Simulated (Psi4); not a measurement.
**SiHClOF (SMILES O[Si](F)Cl) at UPBE/6-311+G(d,p) (sweep point 7)**

What is the vertical ionisation energy of SiHClOF at UPBE/6-311+G** (sweep point 7)? 

Program for the calculation: Psi4 1.11.

### 1 The system as given

The species is SiHClOF (5 atoms), meant as a doublet with charge 0. As SMILES, `O[Si](F)Cl`. The shape is that of a PBE0-D4/def2-TZVP optimisation. This is one conformer, not always the lowest.

Bond lengths: O1–Si2 1.630 Å, Si2–F3 1.596 Å, Si2–Cl4 2.040 Å, O1–H5 0.960 Å. Angles: O1–Si2–F3 109.7°, O1–Si2–Cl4 106.8°, F3–Si2–Cl4 108.8°, Si2–O1–H5 117.9°.

### 2 A single-point energy at UPBE/6-311+G(d,p) (sweep point 7)

Contents of job.inp:

```
memory 1600 MB

molecule {
  0 2
  O     -0.00661404     2.15674443    -0.02551130
  Si     0.14796556    -0.80634614     0.80445641
  F      1.85098674    -2.32833156    -1.16558307
  Cl    -3.44893915    -2.18773593     0.66745127
  H      1.55070926     3.02658536    -0.35867002
  units au
  symmetry c1
}

set basis 6-311+G**
set reference uks
set puream true
set scf_type pk
set dft_radial_points 99
set dft_spherical_points 590
set maxiter 150

result, w = energy("pbe", return_wfn=True)
```

On the command line:

```bash
$ psi4 -n 1 job.inp job.out
```

job.out:

```text
[...]
  Running in c1 symmetry.
[...]
  Nuclear repulsion =  217.611250544756160
[...]
  Multiplicity = 2
[...]
  Nalpha       = 25
  Nbeta        = 24
[...]
    Number of basis functions: 110
[...]
   @UKS iter   1:  -924.72431615630262    1.08903e-02   8.82707e-03 ADIIS/DIIS
[...]
   @UKS iter  10:  -925.03374285401219   -5.46776e-08   4.72401e-07 DIIS
[...]
   @S^2 Observed:                7.514615155E-01
[...]
    Orbital Energies [Eh]
    ---------------------
    Alpha Occupied:
       1A   -100.704516     2A    -65.491570     3A    -24.269602
       4A    -18.791124     5A     -9.198773     6A     -7.023402
       7A     -7.015590     8A     -7.015153     9A     -5.142774
      10A     -3.554519    11A     -3.553885    12A     -3.552615
      13A     -1.117365    14A     -0.967850    15A     -0.778074
      16A     -0.549363    17A     -0.483193    18A     -0.423317
      19A     -0.412464    20A     -0.393708    21A     -0.366114
      22A     -0.336715    23A     -0.312314    24A     -0.308635
      25A     -0.212664
    Alpha Virtual:
[...]
  @UKS Final Energy:  -925.03374285401219
   => Energetics <=
    Nuclear Repulsion Energy =            217.6112505447561603
    One-Electron Energy =               -1713.2928879971896095
    Two-Electron Energy =                 638.8219693872163134
    DFT Exchange-Correlation Energy =     -68.1740747887949823
    Empirical Dispersion Energy =           0.0000000000000000
    VV10 Nonlocal Energy =                  0.0000000000000000
    Total Energy =                       -925.0337428540121891
[...]
 Multipole Moments:
 ------------------------------------------------------------------------------------
     Multipole            Electronic (a.u.)      Nuclear  (a.u.)        Total (a.u.)
 ------------------------------------------------------------------------------------
 L = 1.  Multiply by 2.5417464519 to convert [e a0] to [Debye]
 Dipole X            :         -0.4977318            1.1356705            0.6379387
 Dipole Y            :         -2.6869445            3.2137269            0.5267824
 Dipole Z            :          0.0105947            0.1995461            0.2101407
 Magnitude           :                                                    0.8535951
[...]
```

Wall time 13 s (1 thread of Intel Xeon 6975P-C (Granite Rapids), shared host); peak memory 0.52 GiB.

### 3 The singlet cation at the same level

Contents of calc.in:

```
memory 1.6 GB

molecule m {
  1 1
  O     -0.00661404     2.15674443    -0.02551130
  Si     0.14796556    -0.80634614     0.80445641
  F      1.85098674    -2.32833156    -1.16558307
  Cl    -3.44893915    -2.18773593     0.66745127
  H      1.55070926     3.02658536    -0.35867002
  units bohr
  symmetry c1
}

set basis 6-311+G**
set puream true
set scf_type pk
set dft_radial_points 99
set dft_spherical_points 590

E, wfn = energy('pbe', return_wfn=True)
print_variables()
```

On the command line:

```bash
$ psi4 -n 1 calc.in calc.out
```

calc.out:

```text
[...]
  Running in c1 symmetry.
[...]
  Nuclear repulsion =  217.611250544756160
[...]
  Multiplicity = 1
[...]
  Nalpha       = 24
  Nbeta        = 24
[...]
    Number of basis functions: 110
[...]
   @RKS iter   1:  -924.41513867386539    3.20068e-01   8.24814e-03 DIIS/ADIIS
[...]
   @RKS iter  10:  -924.69735501805883   -8.13295e-08   5.93681e-07 DIIS
[...]
    Orbital Energies [Eh]
    ---------------------
    Doubly Occupied:
       1A   -100.959834     2A    -65.794110     3A    -24.521064
       4A    -19.049929     5A     -9.450774     6A     -7.278045
       7A     -7.267080     8A     -7.265614     9A     -5.440715
      10A     -3.854650    11A     -3.850670    12A     -3.849033
      13A     -1.359965    14A     -1.213080    15A     -1.017188
      16A     -0.791549    17A     -0.722853    18A     -0.661137
      19A     -0.650066    20A     -0.632059    21A     -0.606004
      22A     -0.574204    23A     -0.543057    24A     -0.536755
[...]
  @RKS Final Energy:  -924.69735501805883
   => Energetics <=
    Nuclear Repulsion Energy =            217.6112505447561603
    One-Electron Energy =               -1700.7337451046214483
    Two-Electron Energy =                 626.2437715846954234
    DFT Exchange-Correlation Energy =     -67.8186320428889076
    Empirical Dispersion Energy =           0.0000000000000000
    VV10 Nonlocal Energy =                  0.0000000000000000
    Total Energy =                       -924.6973550180588290
[...]
 Multipole Moments:
 ------------------------------------------------------------------------------------
     Multipole            Electronic (a.u.)      Nuclear  (a.u.)        Total (a.u.)
 ------------------------------------------------------------------------------------
 L = 1.  Multiply by 2.5417464519 to convert [e a0] to [Debye]
 Dipole X            :         -0.1036275            1.1356705            1.0320430
 Dipole Y            :         -2.4830268            3.2137269            0.7307000
 Dipole Z            :          0.6967624            0.1995461            0.8963085
 Magnitude           :                                                    1.5499690
[...]
```

Wall time 9.3 s (1 thread of Intel Xeon 6975P-C (Granite Rapids), shared host); peak memory 0.52 GiB.

### 4 Outcome

Level: UPBE/6-311+G** (sweep point 7).

| quantity | value |
| --- | --- |
| doublet SiHClOF: total energy | -925.03374 Eh |
| doublet SiHClOF: dipole moment | 2.17 D |
| doublet SiHClOF: HOMO energy (highest over α and β) | -5.79 eV |
| doublet SiHClOF: LUMO energy (lowest over α and β) | -4.06 eV |
| doublet SiHClOF: ⟨S²⟩ | 0.751 |
| singlet cation: total energy | -924.69736 Eh |
| singlet cation: HOMO energy | -14.61 eV |
| singlet cation: LUMO energy | -12.36 eV |
| singlet cation: HOMO–LUMO gap | 2.24 eV |
| vertical ionisation energy (to the singlet cation) | 9.154 eV |

What this shows: The vertical ionisation energy comes to 9.15 eV (211 kcal/mol). Only the singlet of the ionised species was computed; a triplet could lie lower.
